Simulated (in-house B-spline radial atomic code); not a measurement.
# Rf⁷²⁺: excited configurations in jj coupling

Aim: the energies of several excited configurations of Rf⁷²⁺ above a reference configuration, each from its own self-consistent run.

The numbers are computed with in-house B-spline radial atomic code version 1 (Dirac-Hartree-Fock, average of configuration, Fermi nucleus, basis-set limit), except any that are marked as measured or tabulated.

### 1 What is computed

| Item | Value |
| --- | --- |
| element | rutherfordium (Z = 104) |
| charge | +72 |
| electrons | 32 |
| configuration | 1s2 2s2 2p6 3s2 3p6 3d10 4s2 4p-2 |
| Hamiltonian | Dirac-Coulomb |
| nucleus | Fermi, rms radius 5.953 fm |

In configurations, a minus sign after the shell means j = l − 1/2 and a plus sign j = l + 1/2; the count of electrons follows.

Settings, as recorded:

```ini
Z = 104
electrons = 32.0
configuration = 1s2 2s2 2p6 3s2 3p6 3d10 4s2 4p-2
hamiltonian = dirac
method = hf
spin_polarised = False
nucleus = fermi
rms_radius = 5.953235317554127
mass_number = 267
atomic_mass = 267.121787
speed_of_light = 137.035999084
```

This reference run was done before. Its total energy is -33818.511426 hartree, and its levels are (the highest eight at most):

```
orbital  occupation  energy (eV)  <r> (bohr)
  2p3/2           4     -27890.4     0.04851
  3s1/2           2     -12898.7      0.1193
  3p1/2           2     -12469.6      0.1110
  3p3/2           4     -10657.8      0.1308
  3d3/2           4     -10025.9      0.1119
  3d5/2           6     -9685.36      0.1175
  4s1/2           2     -6300.19      0.2377
  4p1/2           2     -6113.33      0.2321
```

### 2 Run with 1s2 2s2 2p6 3s2 3p6 3d10 4s1 4p+2 8s1

Changes to the settings of step 1:

```diff
@@ -2,3 +2,3 @@
 electrons = 32.0
-configuration = 1s2 2s2 2p6 3s2 3p6 3d10 4s2 4p-2
+configuration = 1s2 2s2 2p6 3s2 3p6 3d10 4s1 4p+2 8s1
 hamiltonian = dirac
```

From the run's result record (rounded, not every field):

```text
{
  "status": "converged",
  "scf [iteration, energy, orbital gradient]": [
    [1, -33444.2565601, 14.9],
    [2, -33587.8117231, 1.82],
    [3, -33589.0706914, 0.727],
    [4, -33589.3238486, 0.284],
    [5, -33589.3864943, 0.0689],
    [6, -33589.387213, 0.00293],
    [7, -33589.3872133, 0.000383],
    [8, -33589.3872133, 0.000121],
    [9, -33589.3872133, 4.51e-06],
    [10, -33589.3872133, 1.33e-06],
    [11, -33589.3872133, 1.88e-07]
  ],
  "energy [hartree]": {"total": -33589.3872133, "kinetic": 45834.1909744, "nuclear": -83841.0125776, "coulomb": 4800.1576905, "exact_exchange": -382.723300667},
  "breit [hartree]": {"gaunt": 61.09669, "retardation": -6.032448, "frequency_dependence": -1.798614},
  "qed [hartree]": {"self_energy": 58.78029, "uehling": -18.11407, "wichmann_kroll": 1.088348},
  "recoil [hartree]": 0.03967668,
  "total_with_corrections [hartree]": -33494.3273404,
  "orbitals [hartree, bohr; first row names the columns]": [
    ["name", "occ", "eps", "<r>"],
    ["1s1/2", 2.0, -5996.7152, 0.011242],
    ["2s1/2", 2.0, -1331.2704, 0.046139],
    ["2p1/2", 2.0, -1295.5873, 0.036598],
    ["2p3/2", 4.0, -1029.9271, 0.048487],
    ["3s1/2", 2.0, -478.02279, 0.11925],
    ["3p1/2", 2.0, -462.04817, 0.11101],
    ["3p3/2", 4.0, -395.78606, 0.13056],
    ["3d3/2", 4.0, -372.51198, 0.11166],
    ["3d5/2", 6.0, -360.07854, 0.11725],
    ["4s1/2", 1.0, -234.23761, 0.23739],
    ["4p3/2", 2.0, -204.01771, 0.25883],
    ["8s1/2", 1.0, -49.020443, 1.1229]
  ],
  "sum_r [bohr^k]": {"-1": 806.5857, "1": 4.39273, "2": 1.938489},
  "energy_minus_base [hartree]": 229.124213,
  "energy_minus_base_with_corrections [hartree]": 228.145933
}
```

It took 0.82 s on 1 thread, shared host.

energy_minus_base is the energy less that of the reference run.

### 3 1s2 2s2 2p6 3s2 3p6 3d-4 3d+5 4s2 4p-2 7f-1

Changes to the settings of step 2:

```diff
@@ -2,3 +2,3 @@
 electrons = 32.0
-configuration = 1s2 2s2 2p6 3s2 3p6 3d10 4s1 4p+2 8s1
+configuration = 1s2 2s2 2p6 3s2 3p6 3d-4 3d+5 4s2 4p-2 7f-1
 hamiltonian = dirac
```

From the record:

```text
{
  "status": "converged",
  "scf [iteration, energy, orbital gradient]": [
    [1, -33377.3134628, 15.1],
    [2, -33517.9006013, 1.22],
    [3, -33518.992593, 0.547],
    [4, -33519.2154134, 0.247],
    [5, -33519.2717493, 0.0251],
    [6, -33519.2723103, 0.000124],
    [7, -33519.2723103, 3.32e-06],
    [8, -33519.2723103, 3.88e-08]
  ],
  "energy [hartree]": {"total": -33519.2723103, "kinetic": 45998.1121826, "nuclear": -83888.8065516, "coulomb": 4750.56571779, "exact_exchange": -379.143659122},
  "breit [hartree]": {"gaunt": 61.34024, "retardation": -5.998425, "frequency_dependence": -1.692785},
  "qed [hartree]": {"self_energy": 59.12427, "uehling": -18.27213, "wichmann_kroll": 1.09792},
  "recoil [hartree]": 0.03935051,
  "total_with_corrections [hartree]": -33423.633879,
  "orbitals [hartree, bohr; first row names the columns]": [
    ["name", "occ", "eps", "<r>"],
    ["1s1/2", 2.0, -5998.0067, 0.011244],
    ["2s1/2", 2.0, -1333.7081, 0.046132],
    ["2p1/2", 2.0, -1298.2924, 0.036589],
    ["2p3/2", 4.0, -1032.0866, 0.048476],
    ["3s1/2", 2.0, -479.38613, 0.11899],
    ["3p1/2", 2.0, -463.98274, 0.11064],
    ["3p3/2", 4.0, -396.60095, 0.13036],
    ["3d3/2", 4.0, -374.27765, 0.11133],
    ["3d5/2", 5.0, -361.53661, 0.11689],
    ["4s1/2", 2.0, -234.63864, 0.23632],
    ["4p1/2", 2.0, -227.88629, 0.23058],
    ["7f5/2", 1.0, -56.504246, 0.88519]
  ],
  "sum_r [bohr^k]": {"-1": 807.0489, "1": 4.211283, "2": 1.432231},
  "energy_minus_base [hartree]": 299.239116,
  "energy_minus_base_with_corrections [hartree]": 298.839394
}
```

Wall time 0.33 s (1 thread, shared host).

### 4 Run with 1s2 2s2 2p6 3s2 3p6 3d10 4s1 4p-2 6g+1

Changes to the settings of step 3:

```diff
@@ -2,3 +2,3 @@
 electrons = 32.0
-configuration = 1s2 2s2 2p6 3s2 3p6 3d-4 3d+5 4s2 4p-2 7f-1
+configuration = 1s2 2s2 2p6 3s2 3p6 3d10 4s1 4p-2 6g+1
 hamiltonian = dirac
```

From the record:

```text
{
  "status": "converged",
  "scf [iteration, energy, orbital gradient]": [
    [1, -33517.3010362, 14.9],
    [2, -33660.2952063, 1.51],
    [3, -33661.5522483, 0.674],
    [4, -33661.8051937, 0.303],
    [5, -33661.8679183, 0.0298],
    [6, -33661.8686283, 0.000117],
    [7, -33661.8686283, 3.03e-06],
    [8, -33661.8686283, 3.63e-08]
  ],
  "energy [hartree]": {"total": -33661.8686283, "kinetic": 46043.6636246, "nuclear": -84176.3929152, "coulomb": 4856.74459054, "exact_exchange": -385.88392831},
  "breit [hartree]": {"gaunt": 61.48314, "retardation": -6.026734, "frequency_dependence": -1.70472},
  "qed [hartree]": {"self_energy": 58.79111, "uehling": -18.15726, "wichmann_kroll": 1.091543},
  "recoil [hartree]": 0.0391879,
  "total_with_corrections [hartree]": -33566.3523552,
  "orbitals [hartree, bohr; first row names the columns]": [
    ["name", "occ", "eps", "<r>"],
    ["1s1/2", 2.0, -5994.0869, 0.011243],
    ["2s1/2", 2.0, -1329.3565, 0.046146],
    ["2p1/2", 2.0, -1293.9621, 0.03659],
    ["2p3/2", 4.0, -1027.9538, 0.0485],
    ["3s1/2", 2.0, -476.30838, 0.11934],
    ["3p1/2", 2.0, -460.72537, 0.11091],
    ["3p3/2", 4.0, -394.00166, 0.13068],
    ["3d3/2", 4.0, -370.92718, 0.11174],
    ["3d5/2", 6.0, -358.37809, 0.11732],
    ["4s1/2", 1.0, -233.32105, 0.23699],
    ["4p1/2", 2.0, -226.07229, 0.23147],
    ["6g9/2", 1.0, -74.864771, 0.59198]
  ],
  "sum_r [bohr^k]": {"-1": 809.8112, "1": 3.807974, "2": 0.8967539},
  "energy_minus_base [hartree]": 156.642798,
  "energy_minus_base_with_corrections [hartree]": 156.120918
}
```

Wall time 0.35 s (1 thread, shared host).

### 5 Configuration 1s2 2s2 2p6 3s2 3p6 3d10 4s1 4p+2 8g-1

Changes to the settings of step 4:

```diff
@@ -2,3 +2,3 @@
 electrons = 32.0
-configuration = 1s2 2s2 2p6 3s2 3p6 3d10 4s1 4p-2 6g+1
+configuration = 1s2 2s2 2p6 3s2 3p6 3d10 4s1 4p+2 8g-1
 hamiltonian = dirac
```

From the record:

```text
{
  "status": "converged",
  "scf [iteration, energy, orbital gradient]": [
    [1, -33437.5818576, 14.9],
    [2, -33581.256528, 1.5],
    [3, -33582.5307779, 0.67],
    [4, -33582.7867588, 0.301],
    [5, -33582.8500639, 0.0294],
    [6, -33582.8507939, 0.000127],
    [7, -33582.8507939, 1.67e-06],
    [8, -33582.8507939, 3.29e-08]
  ],
  "energy [hartree]": {"total": -33582.8507939, "kinetic": 45818.9772477, "nuclear": -83818.3753364, "coulomb": 4799.1587054, "exact_exchange": -382.611410602},
  "breit [hartree]": {"gaunt": 61.06732, "retardation": -6.028197, "frequency_dependence": -1.799101},
  "qed [hartree]": {"self_energy": 58.74876, "uehling": -18.10388, "wichmann_kroll": 1.087787},
  "recoil [hartree]": 0.03967103,
  "total_with_corrections [hartree]": -33487.8384339,
  "orbitals [hartree, bohr; first row names the columns]": [
    ["name", "occ", "eps", "<r>"],
    ["1s1/2", 2.0, -5996.8329, 0.011242],
    ["2s1/2", 2.0, -1331.3249, 0.046138],
    ["2p1/2", 2.0, -1295.6612, 0.036597],
    ["2p3/2", 4.0, -1029.9855, 0.048486],
    ["3s1/2", 2.0, -478.02531, 0.11925],
    ["3p1/2", 2.0, -462.06301, 0.11101],
    ["3p3/2", 4.0, -395.79111, 0.13055],
    ["3d3/2", 4.0, -372.52788, 0.11165],
    ["3d5/2", 6.0, -360.08898, 0.11724],
    ["4s1/2", 1.0, -234.51995, 0.2369],
    ["4p3/2", 2.0, -204.01429, 0.25884],
    ["8g7/2", 1.0, -42.188363, 1.1585]
  ],
  "sum_r [bohr^k]": {"-1": 806.3678, "1": 4.427721, "2": 2.049228},
  "energy_minus_base [hartree]": 235.660632,
  "energy_minus_base_with_corrections [hartree]": 234.63484
}
```

Wall time 0.36 s (1 thread, shared host).

### 6 1s2 2s2 2p6 3s2 3p6 3d-3 3d+6 4s2 4p-1 4p+1 4f+1

Changes to the settings of step 5:

```diff
@@ -2,3 +2,3 @@
 electrons = 32.0
-configuration = 1s2 2s2 2p6 3s2 3p6 3d10 4s1 4p+2 8g-1
+configuration = 1s2 2s2 2p6 3s2 3p6 3d-3 3d+6 4s2 4p-1 4p+1 4f+1
 hamiltonian = dirac
```

From the record:

```text
{
  "status": "converged",
  "scf [iteration, energy, orbital gradient]": [
    [1, -33462.1463904, 14.4],
    [2, -33601.8467977, 1.52],
    [3, -33603.1314884, 0.679],
    [4, -33603.3882075, 0.304],
    [5, -33603.4512655, 0.0308],
    [6, -33603.4520219, 8.7e-05],
    [7, -33603.452022, 3.71e-06],
    [8, -33603.452022, 3.36e-08]
  ],
  "energy [hartree]": {"total": -33603.452022, "kinetic": 45979.8275442, "nuclear": -84028.2816539, "coulomb": 4821.40555179, "exact_exchange": -376.40346408},
  "breit [hartree]": {"gaunt": 60.98961, "retardation": -6.016299, "frequency_dependence": -1.749196},
  "qed [hartree]": {"self_energy": 59.12426, "uehling": -18.24351, "wichmann_kroll": 1.095924},
  "recoil [hartree]": 0.0395955,
  "total_with_corrections [hartree]": -33508.2116305,
  "orbitals [hartree, bohr; first row names the columns]": [
    ["name", "occ", "eps", "<r>"],
    ["1s1/2", 2.0, -5996.2916, 0.011243],
    ["2s1/2", 2.0, -1331.428, 0.046123],
    ["2p1/2", 2.0, -1295.6714, 0.036577],
    ["2p3/2", 4.0, -1030.0225, 0.048471],
    ["3s1/2", 2.0, -476.8226, 0.11899],
    ["3p1/2", 2.0, -460.63375, 0.1108],
    ["3p3/2", 4.0, -394.37292, 0.13036],
    ["3d3/2", 3.0, -371.50781, 0.11134],
    ["3d5/2", 6.0, -359.11919, 0.11694],
    ["4s1/2", 2.0, -232.54419, 0.23698],
    ["4p1/2", 1.0, -225.8942, 0.23109],
    ["4p3/2", 1.0, -202.55667, 0.25885],
    ["4f7/2", 1.0, -176.39603, 0.22594]
  ],
  "sum_r [bohr^k]": {"-1": 808.3895, "1": 3.58832, "2": 0.6207556},
  "energy_minus_base [hartree]": 215.059404,
  "energy_minus_base_with_corrections [hartree]": 214.261643
}
```

Wall time 0.34 s (1 thread, shared host).

### 7 1s2 2s2 2p6 3s2 3p6 3d10 4s2 4p+2

Changes to the settings of step 6:

```diff
@@ -2,3 +2,3 @@
 electrons = 32.0
-configuration = 1s2 2s2 2p6 3s2 3p6 3d-3 3d+6 4s2 4p-1 4p+1 4f+1
+configuration = 1s2 2s2 2p6 3s2 3p6 3d10 4s2 4p+2
 hamiltonian = dirac
```

From the record:

```text
{
  "status": "converged",
  "scf [iteration, energy, orbital gradient]": [
    [1, -33629.216, 14.9],
    [2, -33770.9490339, 1.4],
    [3, -33772.2151563, 0.63],
    [4, -33772.4694511, 0.284],
    [5, -33772.5323259, 0.0277],
    [6, -33772.5330522, 0.000119],
    [7, -33772.5330522, 3.58e-06],
    [8, -33772.5330522, 2.37e-08]
  ],
  "energy [hartree]": {"total": -33772.5330522, "kinetic": 46096.6993709, "nuclear": -84392.6232536, "coulomb": 4912.49771946, "exact_exchange": -389.106888963},
  "breit [hartree]": {"gaunt": 61.40986, "retardation": -6.073606, "frequency_dependence": -1.792948},
  "qed [hartree]": {"self_energy": 59.06876, "uehling": -18.20803, "wichmann_kroll": 1.093532},
  "recoil [hartree]": 0.03990007,
  "total_with_corrections [hartree]": -33676.995579,
  "orbitals [hartree, bohr; first row names the columns]": [
    ["name", "occ", "eps", "<r>"],
    ["1s1/2", 2.0, -5992.3358, 0.011243],
    ["2s1/2", 2.0, -1327.4756, 0.046141],
    ["2p1/2", 2.0, -1291.604, 0.036606],
    ["2p3/2", 4.0, -1026.0825, 0.0485],
    ["3s1/2", 2.0, -474.83579, 0.11924],
    ["3p1/2", 2.0, -458.68855, 0.1111],
    ["3p3/2", 4.0, -392.56144, 0.13072],
    ["3d3/2", 4.0, -369.14278, 0.1118],
    ["3d5/2", 6.0, -356.74688, 0.1174],
    ["4s1/2", 2.0, -231.89023, 0.23769],
    ["4p3/2", 2.0, -201.92699, 0.25961]
  ],
  "sum_r [bohr^k]": {"-1": 811.8921, "1": 3.511753, "2": 0.5968358},
  "energy_minus_base [hartree]": 45.9783739,
  "energy_minus_base_with_corrections [hartree]": 45.4776944
}
```

Wall time 0.25 s (1 thread, shared host).

### 8 Run with 1s2 2s2 2p6 3s2 3p6 3d10 4s2 4p-1 4p+1

Changes to the settings of step 7:

```diff
@@ -2,3 +2,3 @@
 electrons = 32.0
-configuration = 1s2 2s2 2p6 3s2 3p6 3d10 4s2 4p+2
+configuration = 1s2 2s2 2p6 3s2 3p6 3d10 4s2 4p-1 4p+1
 hamiltonian = dirac
```

From the record:

```text
{
  "status": "converged",
  "scf [iteration, energy, orbital gradient]": [
    [1, -33652.6524396, 14.9],
    [2, -33793.9728188, 1.56],
    [3, -33795.3217975, 0.694],
    [4, -33795.5904984, 0.31],
    [5, -33795.6561749, 0.0323],
    [6, -33795.6569898, 0.000122],
    [7, -33795.6569898, 3.78e-06],
    [8, -33795.6569898, 2.52e-08]
  ],
  "energy [hartree]": {"total": -33795.6569898, "kinetic": 46192.364038, "nuclear": -84524.7819315, "coulomb": 4925.09593821, "exact_exchange": -388.335034545},
  "breit [hartree]": {"gaunt": 61.61017, "retardation": -6.072055, "frequency_dependence": -1.746046},
  "qed [hartree]": {"self_energy": 59.09025, "uehling": -18.23476, "wichmann_kroll": 1.09541},
  "recoil [hartree]": 0.03964269,
  "total_with_corrections [hartree]": -33699.8743714,
  "orbitals [hartree, bohr; first row names the columns]": [
    ["name", "occ", "eps", "<r>"],
    ["1s1/2", 2.0, -5991.4132, 0.011243],
    ["2s1/2", 2.0, -1326.9412, 0.046146],
    ["2p1/2", 2.0, -1291.203, 0.036604],
    ["2p3/2", 4.0, -1025.5164, 0.048507],
    ["3s1/2", 2.0, -474.42614, 0.11928],
    ["3p1/2", 2.0, -458.46873, 0.1111],
    ["3p3/2", 4.0, -392.11307, 0.13078],
    ["3d3/2", 4.0, -368.79269, 0.11184],
    ["3d5/2", 6.0, -356.33797, 0.11744],
    ["4s1/2", 2.0, -231.70867, 0.2377],
    ["4p1/2", 1.0, -225.05805, 0.23187],
    ["4p3/2", 1.0, -201.79948, 0.25973]
  ],
  "sum_r [bohr^k]": {"-1": 813.1633, "1": 3.484875, "2": 0.5819092},
  "energy_minus_base [hartree]": 22.8544363,
  "energy_minus_base_with_corrections [hartree]": 22.598902
}
```

It took 0.27 s on 1 thread, shared host.

### 9 The excitation energies

| net move | configuration | energy above the reference (eV) | with Breit, QED, recoil (eV) | largest <r> (bohr) |
| --- | --- | --- | --- | --- |
| 4p1/2 → 4p3/2 | 1s2 2s2 2p6 3s2 3p6 3d10 4s2 4p-1 4p+1 | 621.90 | 614.95 | 0.260 |
| 2×4p1/2 → 2×4p3/2 | 1s2 2s2 2p6 3s2 3p6 3d10 4s2 4p+2 | 1251.14 | 1237.51 | 0.260 |
| 4s → 6g9/2 | 1s2 2s2 2p6 3s2 3p6 3d10 4s1 4p-2 6g+1 | 4262.47 | 4248.27 | 0.592 |
| 3d3/2, 4p1/2 → 4f7/2, 4p3/2 | 1s2 2s2 2p6 3s2 3p6 3d-3 3d+6 4s2 4p-1 4p+1 4f+1 | 5852.06 | 5830.36 | 0.259 |
| 2×4p1/2, 4s → 2×4p3/2, 8s | 1s2 2s2 2p6 3s2 3p6 3d10 4s1 4p+2 8s1 | 6234.79 | 6208.17 | 1.12 |
| 2×4p1/2, 4s → 2×4p3/2, 8g7/2 | 1s2 2s2 2p6 3s2 3p6 3d10 4s1 4p+2 8g-1 | 6412.65 | 6384.74 | 1.16 |
| 3d5/2 → 7f5/2 | 1s2 2s2 2p6 3s2 3p6 3d-4 3d+5 4s2 4p-2 7f-1 | 8142.71 | 8131.83 | 0.885 |

What this shows: At the bottom stands 4p1/2 → 4p3/2 (621.90 eV), at the top 3d5/2 → 7f5/2 (8142.71 eV). 2 of them lie more than 2 % above the ionisation threshold that Koopmans' theorem gives (6113.33 eV), where such states can decay by emitting an electron. Two partly filled shells share a symmetry and can mix in the average, which may lower the energy, for: 2×4p1/2, 4s → 2×4p3/2, 8s. These are averages over configurations, without correlation, not spectroscopic levels.
